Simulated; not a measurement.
# SbPb: the cost of one run

Computed with an electronic-structure code (DFT PBE, scalar-relativistic, plane waves, PAW, unless a step's input says otherwise).

## 1. Starting point

It takes space group Cmmm (No. 65, orthorhombic). The conventional cell has a = 4.152 Å, b = 5.361 Å, c = 5.453 Å, α = 90.00°, β = 90.00°, γ = 90.00°. Sb (site symmetry mmm) has 4 Sb at 3.39 Å and 8 Pb at 3.43 to 3.82 Å as nearest neighbours. Pb (site symmetry mmm) has 4 Pb at 3.39 Å and 8 Sb at 3.43 to 3.82 Å as nearest neighbours.

As a file:

```cif
data_structure
_symmetry_space_group_name_H-M 'Cmmm'
_symmetry_Int_Tables_number 65
_cell_length_a 4.1516
_cell_length_b 5.3607
_cell_length_c 5.4535
_cell_angle_alpha 90.000
_cell_angle_beta 90.000
_cell_angle_gamma 90.000
_cell_volume 121.37
loop_
_atom_site_label
_atom_site_type_symbol
_atom_site_symmetry_multiplicity
_atom_site_Wyckoff_symbol
_atom_site_fract_x
_atom_site_fract_y
_atom_site_fract_z
_atom_site_occupancy
Sb1 Sb 2 c 0.50000 0.00000 0.50000 1
Pb1 Pb 2 a 0.00000 0.00000 0.00000 1
```

The structure comes from the Materials Project (structure only).

## 2. Ground state at the listed geometry

File input.yaml:

```yaml
crystal:
  lattice:
    - [2.075821, -2.680329, 0.0]
    - [2.075821, 2.680329, 0.0]
    - [0.0, 0.0, 5.453475]
  atoms:
    - { symbol: Sb, position: [0.5, 0.5, 0.5] }
    - { symbol: Pb, position: [0.0, 0.0, 0.0] }
basis:
  ecutwfc: 420
  fft_grid_basis: typed
kpoints:
  mp_grid: { grid: [10, 10, 6] }
hamiltonian:
  xc: pbe
  pseudopotentials: { kind: paw }
scf:
  occupations: { method: gaussian, width: 0.05 }
output:
  forces: true
  stress: true
  eigenvalues: true
  bader: true
  write_density: true
  volumetric_format: npy
  elf: true
```

Started as:

```sh
$ dft run input.yaml --threads 1 --pin off --max-ram 2560MiB --backend cpu --events-out ev --progress --plain --runs-dir out
```

**Question.** How long does this run take on 1 thread of Arm Neoverse N1, shared host, and how much memory does it need?

About 31 s, with a peak of 0.4 GiB.
